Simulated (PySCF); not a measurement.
# C3H10O2Si: runs on many settings

Which settings matter for C3H10O2Si (`CCOCO[SiH3]`), and how do bad ones show?

Programs: PySCF 2.14.0, with density-fitted response routines of our own. Each step states its level of theory. These are calculated values for one molecule in the gas phase, unless marked as measured. Atoms are numbered from 0 throughout.

### Step 1. The starting structure

16 atoms, charge 0, multiplicity 1; geometry from: GFN2-xTB.

Bonds of the start (Å): C0–C1 1.53, C1–O2 1.41, O2–C3 1.40, C3–O4 1.37, O4–Si5 1.64, C0–H6 1.09, C0–H7 1.09, C0–H8 1.09, C1–H9 1.09, C1–H10 1.10, C3–H11 1.10, C3–H12 1.11, Si5–H13 1.47, Si5–H14 1.46, Si5–H15 1.46.

### Step 2. Nuclear shieldings: PBE0/pcSseg-1

What the job is given:

```
{"job": {"kind": "nmr", "xc": "PBE0", "basis": "pcSseg-1"}, "charge": 0, "multiplicity": 1}
C     -2.424745    -0.157013    -0.117718
C     -1.160189     0.376350    -0.785349
O     -0.031211     0.371701     0.061347
C      0.497686    -0.883642     0.375781
O      1.825329    -0.753832     0.671840
Si     2.645954     0.643860     0.443972
H     -2.610113     0.379870     0.809164
H     -3.272326    -0.017707    -0.783356
H     -2.326637    -1.216699     0.106557
H     -1.292797     1.426258    -1.057252
H     -0.944592    -0.203803    -1.695407
H     -0.016116    -1.319091     1.251032
H      0.377088    -1.573201    -0.481739
H      2.650347     1.047668    -0.964292
H      2.128527     1.731672     1.269177
H      3.946195     0.156553     0.884831
```

Method: GIAO PBE0/pcSseg-1 NMR shielding, non-relativistic, gas phase.

Run with:

```sh
> OMP_NUM_THREADS=1 python probes_run.py task.json out
```

The driver reads the jobs from task.json and runs them one after another.

What it wrote:

```text
coarse grid: 13256 points
cycle   1  E = -559.6384005381  dE =  6.462e-01  |g| = 8.030e-01  |ddm| = 3.333e+00
cycle   2  E = -559.5124273145  dE =  1.260e-01  |g| = 1.162e+00  |ddm| = 1.422e+00
cycle   3  E = -559.7522102309  dE = -2.398e-01  |g| = 8.123e-02  |ddm| = 9.294e-01
cycle   4  E = -559.7532278136  dE = -1.018e-03  |g| = 3.780e-02  |ddm| = 7.903e-02
cycle   5  E = -559.7535398449  dE = -3.120e-04  |g| = 7.798e-03  |ddm| = 3.093e-02
cycle   6  E = -559.7535476423  dE = -7.797e-06  |g| = 3.900e-03  |ddm| = 7.381e-03
cycle   7  E = -559.7535504331  dE = -2.791e-06  |g| = 2.889e-04  |ddm| = 2.661e-03
final grid: 121688 points
cycle   8  E = -559.8100621088  dE = -2.263e-05  |g| = 1.285e-02  |ddm| = 2.061e-02
cycle   9  E = -559.8100336098  dE =  2.850e-05  |g| = 1.817e-02  |ddm| = 1.691e-02
cycle  10  E = -559.8100915290  dE = -5.792e-05  |g| = 1.126e-03  |ddm| = 1.073e-02
cycle  11  E = -559.8100918115  dE = -2.825e-07  |g| = 1.581e-04  |ddm| = 1.137e-03
cycle  12  E = -559.8100918162  dE = -4.650e-09  |g| = 7.107e-05  |ddm| = 1.716e-04
cycle  13  E = -559.8100918170  dE = -7.894e-10  |g| = 2.798e-05  |ddm| = 6.507e-05
converged SCF energy = -559.8100918170

GIAO shielding tensors (ppm)
atom      isotropic    diamagn.    paramagn.     s11        s22        s33       span
  0 C      169.160     249.079     -79.919    152.673    169.526    185.280     32.607
  1 C      117.799     243.341    -125.541     86.548     99.756    167.093     80.545
  2 O      263.373     402.172    -138.799    190.218    273.584    326.317    136.099
  3 C       91.083     243.545    -152.461     69.536     88.045    115.669     46.134
  4 O      293.992     394.845    -100.853    244.268    268.114    369.594    125.326
  5 Si     396.727     879.613    -482.886    359.100    371.413    459.667    100.567
  6 H       30.358      29.998       0.360     26.761     28.488     35.825      9.064
  7 H       30.782      28.070       2.712     27.010     27.650     37.686     10.676
  8 H       30.410      30.518      -0.108     26.076     29.884     35.271      9.195
  9 H       27.518      30.466      -2.949     22.439     27.666     32.448     10.008
 10 H       28.015      31.145      -3.130     22.865     29.012     32.168      9.303
 11 H       26.054      30.674      -4.620     20.636     27.696     29.830      9.194
 12 H       26.899      31.149      -4.250     22.305     28.464     29.928      7.623
 13 H       26.998      30.139      -3.141     23.748     25.611     31.636      7.887
 14 H       26.931      30.166      -3.236     23.557     25.563     31.672      8.115
 15 H       27.138      28.753      -1.615     23.682     25.416     32.318      8.636
```

Wall time 34 s (1 thread of Intel Xeon Platinum 8259CL at 2.50GHz, shared host); peak memory 0.69 GiB.

The references, computed at this level on geometries of the same kind, shield at (ppm): ¹H TMS 31.72, ¹³C TMS 186.9, ²⁹Si TMS 349.2, ¹⁷O H2O 336.1. Their shielding less the atom's gives the shift. The references are single molecules in the gas phase, so shifts against H2O, NH3, PH3, H3PO4 or CFCl3 are not on the usual liquid scales and can be off by tens of ppm. Atoms listed in one row are averaged.

```
        atoms                                    environment  σ (ppm)  δ (ppm)  δ scaled to CDCl3
           C3                 sp3 carbon bearing two oxygens     91.1     95.8               91.6
           C1                            sp3 CH2 bonded to O    117.8     69.1               65.6
           C0                                  methyl carbon    169.2     17.8               15.4
     H11, H12  hydrogen on an sp3 carbon bearing two oxygens    26.48     5.24               5.05
H13, H14, H15              hydrogen on a silicon bonded to O    27.02     4.69                  –
      H9, H10             hydrogen on an sp3 CH2 bonded to O    27.77     3.95               3.83
   H6, H7, H8                    hydrogen on a methyl carbon    30.52     1.20               1.24
           O2                                   ether oxygen    263.4     72.7                  –
           O4                         oxygen bonded to C, Si    294.0     42.1                  –
          Si5                       silicon bonded to O, 3 H    396.7    -47.6                  –
```

The scaled column applies a straight-line fit of computed shieldings to shifts measured in CDCl3 (root-mean-square error 0.16 ppm for H, 1.9 ppm for C).

The run also stored atomic charges by several schemes (e):

```
atoms  Mulliken    IAO  Hirshfeld  ESP fit
   C0     -0.31  -0.44      -0.12    -0.27
   C1      0.01  -0.05       0.01     0.15
   O2     -0.55  -0.40      -0.12    -0.37
   C3      0.37   0.15       0.08     0.42
   O4     -0.62  -0.63      -0.23    -0.52
  Si5      0.70   0.86       0.36     0.65
```

Mayer bond orders: C0–C1 1.05, C1–O2 0.91, O2–C3 0.91, C3–O4 0.96, O4–Si5 0.93.

The fields below are evaluated on a grid from the run's orbitals.

Frontier orbitals at PBE0/pcSseg-1, with the share of their density that lies nearest to each atom:

```
orbital  energy (eV)                                           lies on
   HOMO        -7.49        O2 31 %; O4 23 %; H11, H12 about 11 % each
   LUMO         0.92  H13, H14, H15 about 19 % each; Si5 18 %; O4 11 %
```

ELF in a plane through or near 9 of the atoms.

Ten even steps from ' ' (0.00) to '@' (1.00):
```
                                                        
                                                        
                                                        
                          ....                          
                ..--::  ..##%%::    ..::                
                ==##**..::@@@@--  ..@@@@**              
      ..**##..  ++%%%%++==@@%%::  **@@@@@@..            
      ##@@@@##  ==##++%%----**    %%@@@@@@..            
    ::@@@@@@@@--==##==##--::==    **@@@@**..            
    --@@@@@@@@::  ++##----%%**::::**==++##%%**          
    ..%%@@@@@@--##::::  ++++++##==@@++##@@@@@@::        
      --**##++..--....  ##%%##==--****##@@@@@@..        
          ..::++++##::  ++**--**####::::%%@@%%          
            ..##%%%%::  ....  @@@@@@::  ..==..          
              ==****..      ..@@@@@@++                  
              ..::::        ..@@@@@@==                  
                              ::++--                    
                                                        
                                                        
                                                        
```
The map spans 13.3 Å across and 8.8 Å up, centred on the molecule. Atoms in the plane (x, y in Å): C1 (1.2, -0.7), O2 (0.0, -0.3), C3 (-0.5, 1.0), O4 (-1.8, 1.0), Si5 (-2.7, -0.3), H7 (3.3, -0.4), H8 (2.4, 1.1), H9 (1.3, -1.8), H15 (-4.0, 0.3).

log10 of the density (e/Å³) in the same plane.

Ten even steps from ' ' (-4.0) to '@' (1.6):
```
                                                        
                                                        
                      ..........                        
                ..::::::::----::........                
        ......::--========++++----::----::..            
    ....::::::--==++**++++****==--======--::..          
    ..::--======++####****##**++==++**++++--::          
  ..::--==++++++**%%@@####%%**++==++####++==--..        
  ..::==++********##%%####%%**++++**####**==--::        
  ..--==++####****####****####******####**++==::..      
  ..::--++****%%@@##**++**%%%%############**++--..      
    ::--==++**##%%**++++**######@@##****##**==--..      
    ..::--==++******++==++****######++++++++==::..      
      ..::--==++**++========++**####++====----..        
        ..::--==++====------==**##**==--::::..          
          ::::--------::::::--++++++==::....            
            ..::::::....  ..::------::..                
              ......        ..........                  
                                                        
                                                        
```
The map spans 13.3 Å across and 8.8 Å up, centred on the molecule. Atoms in the plane (x, y in Å): C1 (1.2, -0.7), O2 (0.0, -0.3), C3 (-0.5, 1.0), O4 (-1.8, 1.0), Si5 (-2.7, -0.3), H7 (3.3, -0.4), H8 (2.4, 1.1), H9 (1.3, -1.8), H15 (-4.0, 0.3).

On the surface of density 0.002 e/bohr³ the electrostatic potential runs from -1.28 V near O4 to 0.99 V near H13.

### Step 3. Excited states and response: PBE0/def2-SVPD

The job, as its differences from that of step 2:

```diff
@@ -1,2 +1,2 @@
-{"job": {"kind": "nmr", "xc": "PBE0", "basis": "pcSseg-1"}, "charge": 0, "multiplicity": 1}
+{"job": {"kind": "uv", "xc": "PBE0", "basis": "def2-SVPD", "nstates": 6, "ntriplets": 2}, "charge": 0, "multiplicity": 1}
 C     -2.424745    -0.157013    -0.117718
```

Level: TDDFT PBE0/def2-SVPD, vertical, gas phase, core orbitals frozen in the response.

What it wrote:

```text
coarse grid: 13256 points
cycle   1  E = -559.3834131207  dE =  5.973e-01  |g| = 7.575e-01  |ddm| = 5.100e+00
cycle   2  E = -559.2483538978  dE =  1.351e-01  |g| = 1.135e+00  |ddm| = 2.221e+00
cycle   3  E = -559.4914804536  dE = -2.431e-01  |g| = 8.279e-02  |ddm| = 1.342e+00
cycle   4  E = -559.4926252086  dE = -1.145e-03  |g| = 3.908e-02  |ddm| = 1.456e-01
cycle   5  E = -559.4929694523  dE = -3.442e-04  |g| = 8.299e-03  |ddm| = 4.936e-02
cycle   6  E = -559.4929792966  dE = -9.844e-06  |g| = 4.037e-03  |ddm| = 1.281e-02
cycle   7  E = -559.4929825020  dE = -3.205e-06  |g| = 2.926e-04  |ddm| = 4.382e-03
final grid: 121688 points
cycle   8  E = -559.5785942981  dE = -2.797e-05  |g| = 1.176e-02  |ddm| = 9.882e-02
cycle   9  E = -559.5785678282  dE =  2.647e-05  |g| = 1.684e-02  |ddm| = 3.065e-02
cycle  10  E = -559.5786208003  dE = -5.297e-05  |g| = 1.134e-03  |ddm| = 1.779e-02
cycle  11  E = -559.5786211104  dE = -3.101e-07  |g| = 1.593e-04  |ddm| = 1.522e-03
cycle  12  E = -559.5786211155  dE = -5.066e-09  |g| = 7.001e-05  |ddm| = 3.185e-04
cycle  13  E = -559.5786211163  dE = -8.367e-10  |g| = 3.239e-05  |ddm| = 1.108e-04
cycle  14  E = -559.5786211165  dE = -1.926e-10  |g| = 3.604e-06  |ddm| = 3.859e-05
converged SCF energy = -559.5786211165

Static polarisability (au): isotropic 72.531, principal 64.420 67.554 85.617

Singlet excitations
state   eV       nm        f      main configurations
  1   6.8599    180.7   0.01610   H->L 0.81, H->L+1 0.16
  2   7.1872    172.5   0.02587   H->L+1 0.77, H->L 0.17
  3   7.6203    162.7   0.01040   H->L+2 0.91
  4   7.7704    159.6   0.02677   H->L+3 0.82, H-1->L 0.08
  5   7.8877    157.2   0.00352   H-1->L 0.66, H-1->L+1 0.19
  6   8.0997    153.1   0.03375   H->L+4 0.90

Triplet excitations (Tamm-Dancoff, eV): 6.6474 6.9791
```

Wall time 45 s (1 thread of Intel Xeon Platinum 8259CL at 2.50GHz, shared host); peak memory 0.78 GiB.

Frontier orbitals and where they lie:

```
orbital     eV                        atoms
 HOMO−3  -9.59     O2 26 %, C1 15 %, C0 9 %
 HOMO−2  -8.93  Si5 24 %, O4 21 %, H15 17 %
 HOMO−1  -8.53   O2 29 %, O4 26 %, Si5 10 %
   HOMO  -7.56    O2 30 %, O4 22 %, C3 12 %
   LUMO   0.55   Si5 18 %, C3 11 %, C0 10 %
 LUMO+1   0.74   Si5 32 %, H14 9 %, H13 9 %
 LUMO+2   1.06   Si5 37 %, C0 10 %, H13 8 %
```

With each of the 6 states as a Gaussian band of 0.4 eV half-width at 1/e, the curve within the window shown has maxima at 158 nm (ε 2,500) L/(mol cm). Beyond the last state computed it falls off for lack of states. The curve at chosen wavelengths:

```tsv
nm	ε (L/mol/cm)
148	907
150	1379
152	1845
154	2216
156	2434
158	2486
160	2400
162	2228
164	2034
166	1869
168	1759
170	1701
172	1670
174	1632
176	1564
178	1454
180	1304
182	1126
184	934
186	745
188	570
190	419
192	296
194	200
196	131
198	82
```

Leading natural transition orbitals of singlet state 6: the hole lies on O2 36 %; O4 19 %; H11, H12 about 11 % each; the particle on H10, H12 about 20 % each; H6 15 %; H11, H14 about 8 % each.

Leading natural transition orbitals of singlet state 1: the hole lies on O2, O4 about 26 % each; H11, H12 about 11 % each; H13 8 %; the particle on H13, H14 about 15 % each; H12, H15 about 11 % each; O4 11 %.

Ground-state properties from the same run:

```
           property  computed
  dipole moment (D)      2.44
polarisability (Å³)     10.75
 HOMO–LUMO gap (eV)      8.11
      −ε(HOMO) (eV)      7.56
```

### Step 4. Spin-spin couplings: wB97X-D/pcSseg-1

The job, as its differences from that of step 3:

```diff
@@ -1,2 +1,2 @@
-{"job": {"kind": "uv", "xc": "PBE0", "basis": "def2-SVPD", "nstates": 6, "ntriplets": 2}, "charge": 0, "multiplicity": 1}
+{"job": {"kind": "j", "xc": "wB97X-D", "basis": "pcSseg-1", "scf": {"aux": "def2-universal-jfit", "max_cycle": 66}}, "charge": 0, "multiplicity": 1}
 C     -2.424745    -0.157013    -0.117718
```

Method: wB97X-D/pcSseg-1 indirect spin-spin coupling, non-relativistic, gas phase.

What it wrote:

```text
final grid: 121688 points
cycle   1  E = -559.6394837821  dE =  7.744e-01  |g| = 8.653e-01  |ddm| = 3.298e+00
cycle   2  E = -559.6163066788  dE =  2.318e-02  |g| = 9.767e-01  |ddm| = 1.073e+00
cycle   3  E = -559.7730042799  dE = -1.567e-01  |g| = 5.265e-02  |ddm| = 5.687e-01
cycle   4  E = -559.7735332190  dE = -5.289e-04  |g| = 2.251e-02  |ddm| = 5.984e-02
cycle   5  E = -559.7736416414  dE = -1.084e-04  |g| = 5.948e-03  |ddm| = 2.245e-02
cycle   6  E = -559.7736485108  dE = -6.869e-06  |g| = 2.088e-03  |ddm| = 6.917e-03
cycle   7  E = -559.7736493063  dE = -7.955e-07  |g| = 6.531e-04  |ddm| = 2.264e-03
cycle   8  E = -559.7736494109  dE = -1.046e-07  |g| = 1.389e-04  |ddm| = 1.061e-03
cycle   9  E = -559.7736494171  dE = -6.197e-09  |g| = 2.672e-05  |ddm| = 3.679e-04
cycle  10  E = -559.7736494174  dE = -2.835e-10  |g| = 1.432e-05  |ddm| = 7.733e-05
converged SCF energy = -559.7736494174

Indirect spin-spin couplings (Hz)
  i      j    bonds     total        FC       PSO       DSO        SD
  0 C    1 C    1     44.428    44.722    -0.495     0.200         -
  0 C    2 O    2     -1.530    -1.601     0.074    -0.003         -
  0 C    3 C    3      0.772     0.778    -0.026     0.020         -
  0 C    6 H    1    129.487   127.540     1.282     0.664         -
  0 C    7 H    1    128.084   126.056     1.403     0.624         -
  0 C    8 H    1    127.986   125.925     1.380     0.681         -
  0 C    9 H    2     -1.800    -1.666     0.063    -0.196         -
  0 C   10 H    2      0.459     0.575     0.055    -0.170         -
  0 C   12 H    4      0.653     0.643    -0.018     0.028         -
  1 C    2 O    1     10.615    11.380    -0.622    -0.143         -
  1 C    3 C    2     -0.217     0.052    -0.267    -0.003         -
  1 C    4 O    3     -0.380    -0.575     0.148     0.046         -
  1 C    6 H    2     -4.590    -4.521     0.041    -0.110         -
  1 C    7 H    2      0.480     0.439     0.147    -0.106         -
  1 C    8 H    2     -4.168    -4.042    -0.018    -0.108         -
  1 C    9 H    1    147.948   146.774     0.202     0.972         -
  1 C   10 H    1    142.141   140.891     0.235     1.016         -
  1 C   11 H    3      0.013     0.071     0.120    -0.179         -
  1 C   12 H    3      3.944     3.908    -0.155     0.192         -
  1 C   15 H    5     -0.170    -0.034     0.205    -0.340         -
  2 O    3 C    1     11.261    10.808     0.621    -0.168         -
  2 O    5 Si   3      5.406     4.966     0.280     0.025     0.135
  2 O    6 H    3     -0.895    -0.810    -0.038    -0.047         -
  2 O    7 H    3     -5.039    -5.208    -0.063     0.233         -
  2 O    8 H    3     -0.860    -0.711    -0.172     0.023         -
  2 O    9 H    2    -10.465    -9.893    -0.559    -0.013         -
  2 O   10 H    2     -1.690    -1.203    -0.557     0.070         -
  2 O   11 H    2     -5.985    -5.901    -0.137     0.053         -
  2 O   12 H    2     -2.091    -1.956    -0.197     0.063         -
  2 O   13 H    4     -1.082    -1.036     0.073    -0.119         -
  2 O   14 H    4     -1.852    -1.802     0.126    -0.176         -
  2 O   15 H    4     -1.090    -1.168    -0.149     0.227         -
  3 C    4 O    1      7.544     6.667     1.047    -0.170         -
  3 C    5 Si   2      1.670     1.507     0.098     0.043     0.022
  3 C    7 H    4      0.180     0.217     0.231    -0.268         -
  3 C    8 H    4      0.316     0.215    -0.242     0.342         -
  3 C    9 H    3      8.543     8.631     0.439    -0.528         -
  3 C   10 H    3      3.553     3.552    -0.134     0.135         -
  3 C   11 H    1    157.691   156.713    -0.281     1.259         -
  3 C   12 H    1    149.797   148.793    -0.291     1.295         -
  3 C   13 H    3      0.026     0.112     0.040    -0.126         -
  3 C   14 H    3     -0.253    -0.168     0.081    -0.165         -
  3 C   15 H    3      4.362     4.564     0.313    -0.514         -
  4 O    5 Si   1     -5.609    -0.634    -5.565     0.056     0.534
  4 O    9 H    4      0.203     0.179    -0.165     0.188         -
  4 O   11 H    2     -8.033    -7.861    -0.194     0.023         -
  4 O   12 H    2     -5.045    -4.840    -0.231     0.027         -
  4 O   13 H    2     -2.482    -2.617    -0.041     0.176         -
  4 O   14 H    2     -2.471    -2.609    -0.044     0.182         -
  4 O   15 H    2    -16.088   -16.083    -0.002    -0.003         -
  5 Si  11 H    3     -3.140    -3.108    -0.310     0.350    -0.071
  5 Si  12 H    3     -0.920    -0.927    -0.233     0.284    -0.044
  5 Si  13 H    1   -198.117  -198.373     1.089    -0.292    -0.540
  5 Si  14 H    1   -208.397  -208.637     1.130    -0.291    -0.599
  5 Si  15 H    1   -203.499  -203.751     1.051    -0.274    -0.526
  6 H    7 H    2    -11.796   -11.634     2.575    -2.737         -
  6 H    8 H    2    -10.788   -10.687     2.431    -2.532         -
  6 H    9 H    3      2.308     2.401     0.420    -0.513         -
  6 H   10 H    3     10.119    10.543     2.380    -2.804         -
  6 H   15 H    7     -0.306     0.006     0.500    -0.812         -
  7 H    8 H    2    -11.605   -11.476     2.539    -2.669         -
  7 H    9 H    3      1.831     1.888     0.313    -0.370         -
  7 H   10 H    3      0.500     0.572     0.406    -0.478         -
  7 H   11 H    5     -0.160    -0.026     0.900    -1.034         -
  7 H   15 H    7     -0.238     0.049     0.634    -0.921         -
  8 H    9 H    3     11.306    11.749     2.385    -2.829         -
  8 H   10 H    3      3.360     3.423     0.203    -0.266         -
  8 H   11 H    5      0.488     0.138    -1.572     1.922         -
  8 H   12 H    5      0.288     0.036    -1.088     1.340         -
  8 H   15 H    7     -0.274     0.010     0.524    -0.808         -
  9 H   10 H    2    -10.572   -10.477     1.969    -2.065         -
  9 H   11 H    4     -0.405    -0.118     1.664    -1.951         -
  9 H   12 H    4     -0.531    -0.278     1.434    -1.687         -
  9 H   13 H    6      0.222     0.086    -0.153     0.289         -
  9 H   15 H    6     -0.391     0.097     0.657    -1.145         -
 10 H   12 H    4      0.512     0.066    -1.902     2.347         -
 10 H   13 H    6      0.227     0.057    -0.256     0.425         -
 10 H   14 H    6     -0.189     0.018     0.692    -0.899         -
 10 H   15 H    6     -0.387     0.049     0.604    -1.041         -
 11 H   12 H    2     -1.890    -1.960     1.631    -1.561         -
 11 H   13 H    4      0.512     1.025     1.375    -1.888         -
 11 H   14 H    4     -0.257    -0.063     0.516    -0.710         -
 11 H   15 H    4     -0.923    -0.474     1.058    -1.508         -
 12 H   13 H    4      0.248     0.313     0.127    -0.192         -
 12 H   14 H    4      0.453     0.989     1.304    -1.840         -
 12 H   15 H    4     -0.954    -0.466     0.999    -1.487         -
 13 H   14 H    2      9.337    10.566     0.706    -1.934         -
 13 H   15 H    2      6.550     7.948     0.847    -2.245         -
 14 H   15 H    2      7.544     8.991     0.883    -2.330         -
```

It took 32 s on 1 thread of Intel Xeon Platinum 8259CL at 2.50GHz, shared host; peak memory 0.66 GiB.

The run ended normally, but its values are not to be used for the molecule: the fitting basis def2-universal-jfit is not made for Coulomb and exchange fitting here. Its HOMO lies at -9.42 eV, against -7.49 eV in step 2 (PBE0/pcSseg-1), a different level, so the two don't compare directly.

(Continued in part 2 of 2.)
